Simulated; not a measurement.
Predict the output of the script below (Python API).

Contents of `c3h8bo.xyz`:
```text
13

C    -1.25750    0.97320    0.02650
B     0.00080   -0.00020    0.00000
C     1.45660    0.60740    0.24880
C    -0.24340   -1.55590   -0.27590
O     0.95700   -2.26590   -0.26590
H    -1.77430    0.93600   -0.95460
H    -1.95850    0.64950    0.82330
H    -0.93460    2.01580    0.22800
H     2.23990   -0.17560    0.20380
H     1.67070    1.37220   -0.52600
H     1.48680    1.08620    1.24920
H    -0.72990   -1.67840   -1.26560
H    -0.91370   -1.96420    0.50840
```

Script `energy_c3h8bo.py`:
```python
"""Single point of C3H8BO in a Gaussian basis."""

import dft as az
import numpy as np
import pandas as pd

BASIS_SET = "def2-SVP"


def main() -> None:
    c3h8bo = az.Crystal.molecule_from_extxyz("c3h8bo.xyz")

    model = c3h8bo.calculation()
    model = model.basis(gaussian=BASIS_SET)
    model = model.functional(az.LibraryFunctional("wB97X"))
    model = model.spin("collinear", total=1).forces()
    out = model.run(threads=1, pin="off")
    data = out.report

    print("reference energy %16.6f eV" % data["reference_energy_ev"])
    print("total energy     %16.6f eV" % data["free_energy_ev"])
    print("occupied orbitals outside the frozen core (up, down):", data["n_occupied"], " frozen:", data["n_frozen"], " virtual:", data["n_virtual"])

    state = data["mean_field"]["state"]
    print(f"mean field: {state['energy']['hartree']:.7f} Ha, <S^2> = {abs(state['spin_squared']):.4f}, stability: {state.get('stability', {}).get('kind')}")

    symbols = [site.symbol for site in c3h8bo.cartesian_sites]
    forces = np.array(data["forces_ev_ang"])
    print("largest force", round(float(np.linalg.norm(forces, axis=1).max()), 4), "eV/A, rms", round(float(np.sqrt((forces ** 2).mean())), 4))

    charges = data["charge_distribution"]
    table = pd.DataFrame({"atom": symbols, "mulliken": charges["mulliken_charges_e"], "lowdin": charges["lowdin_charges_e"]})
    print(table.round(3).to_string())
    print("dipole (e A):", np.round(charges["dipole_moment_e_ang"], 4) + 0.0)


if __name__ == "__main__":
    main()
```

```console
$ python energy_c3h8bo.py
reference energy     -5957.202103 eV
total energy         -5957.202103 eV
occupied orbitals outside the frozen core (up, down): [20, 19]  frozen: 0  virtual: [90, 91]
mean field: -218.9231394 Ha, <S^2> = 0.7536, stability: minimum
largest force 2.0789 eV/A, rms 0.4686
   atom  mulliken  lowdin
0     C    -0.109   0.026
1     B    -0.096  -0.318
2     C    -0.119   0.022
3     C     0.137  -0.021
4     O    -0.268   0.026
5     H     0.061   0.043
6     H     0.061   0.043
7     H     0.046   0.025
8     H     0.061   0.020
9     H     0.061   0.045
10    H     0.061   0.045
11    H     0.052   0.023
12    H     0.052   0.023
dipole (e A): [-0.3638  0.3354  0.0163]
```

Notes:
- Total energies depend on the basis set; only differences at equal settings carry meaning.
- The geometry is a force-field or estimated start, not a minimum of this method, and the basis set is short of its limit.
- The Löwdin charges here are taken after orthogonalising the functions within each atom; they differ from plain Löwdin charges, and their signs can be unphysical.
- Run time: 68 s on 1 thread of AMD EPYC 7B13 (Zen 3), with other jobs on the host, peak memory 0.57 GiB.
